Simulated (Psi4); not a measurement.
# InF3 (SMILES [F][In]([F])[F]) at r2SCAN/def2-TZVP (density fitting, core potential, sweep point 8)

We compute a single-point energy of InF3. Input form: a Python script.

The calculation is run with Psi4 1.11.

## Step 1: The system as given

The species is InF3 (4 atoms), meant as a singlet with charge 0. SMILES: `[F][In]([F])[F]`. The shape is that of a PBE0-D4/def2-TZVP optimisation.

Bond lengths: F1–In2 1.918 Å, In2–F3 1.918 Å, In2–F4 1.918 Å. Angles: F1–In2–F3 120.0°, F1–In2–F4 120.0°, F3–In2–F4 120.0°.

## Step 2: A single-point energy at r2SCAN/def2-TZVP (density fitting, core potential, sweep point 8)

File f3in.py:

```python
import psi4

psi4.set_memory('1600 MB')
psi4.set_num_threads(1)
psi4.set_output_file('f3in.out', False)

m = psi4.geometry("""
0 1
F     -1.305700    -0.375500     1.339800
In     0.013900    -0.015100    -0.005100
F      1.768100    -0.777100     0.143700
F     -0.421000     1.107400    -1.498700
symmetry c1
""")

psi4.set_options({
    'basis': 'def2-TZVP',
    'scf_type': 'df',
    'level_shift': 0.5,
})

E = psi4.energy('r2scan')
print('E =', round(E, 9))
```

On the command line:

```bash
$ python f3in.py
```

f3in.out:

```text
[...]
    !!!  WARNING: ECP capability is in beta. Please check occupations closely.  !!!
[...]
  Running in c1 symmetry.
[...]
  Nuclear repulsion =  195.109742762932797
[...]
  Multiplicity = 1
[...]
  Nalpha       = 24
  Nbeta        = 24
[...]
    Number of basis functions: 143
[...]
   @DF-RKS iter   1:  -489.56665480339251   -1.16750e+00   6.40792e-03 DIIS/ADIIS
[...]
   @DF-RKS iter  10:  -489.83035237632413   -1.00278e-08   1.61357e-07 DIIS
[...]
    Orbital Energies [Eh]
    ---------------------
    Doubly Occupied:
       1A    -24.467856     2A    -24.467853     3A    -24.467850
       4A     -4.676121     5A     -3.089430     6A     -3.074894
       7A     -3.074892     8A     -1.112337     9A     -1.108297
      10A     -1.108295    11A     -0.779725    12A     -0.779148
      13A     -0.779145    14A     -0.765469    15A     -0.765457
      16A     -0.456513    17A     -0.397522    18A     -0.397511
      19A     -0.377614    20A     -0.360612    21A     -0.360610
      22A     -0.360067    23A     -0.353634    24A     -0.353632
[...]
  @DF-RKS Final Energy:  -489.83035237632413
   => Energetics <=
    Nuclear Repulsion Energy =            195.1097427629327967
    One-Electron Energy =               -1143.1942021789534465
    Two-Electron Energy =                 506.4770397156344757
    DFT Exchange-Correlation Energy =     -48.2229326759379404
    Empirical Dispersion Energy =           0.0000000000000000
    VV10 Nonlocal Energy =                  0.0000000000000000
    Total Energy =                       -489.8303523763241287
[...]
 Multipole Moments:
 ------------------------------------------------------------------------------------
     Multipole            Electronic (a.u.)      Nuclear  (a.u.)        Total (a.u.)
 ------------------------------------------------------------------------------------
 L = 1.  Multiply by 2.5417464519 to convert [e a0] to [Debye]
 Dipole X            :          0.0023978           -0.0020948            0.0003031
 Dipole Y            :         -0.0008092            0.0006983           -0.0001109
 Dipole Z            :         -0.0007732            0.0006983           -0.0000750
 Magnitude           :                                                    0.0003313
[...]
```

The script printed:

```text
E = -489.830352376
```

Run time: 16 s. Hardware: 1 thread of Intel Xeon Platinum 8488C (Sapphire Rapids), shared host; peak memory 0.89 GiB.

## Step 3: What came out

Level: r2SCAN/def2-TZVP (density fitting, core potential, sweep point 8).

| quantity | value |
| --- | --- |
| total energy | -489.83035 Eh |
| dipole moment | 0.00 D |
| HOMO energy | -9.62 eV |
| LUMO energy | -4.13 eV |
| HOMO–LUMO gap | 5.49 eV |
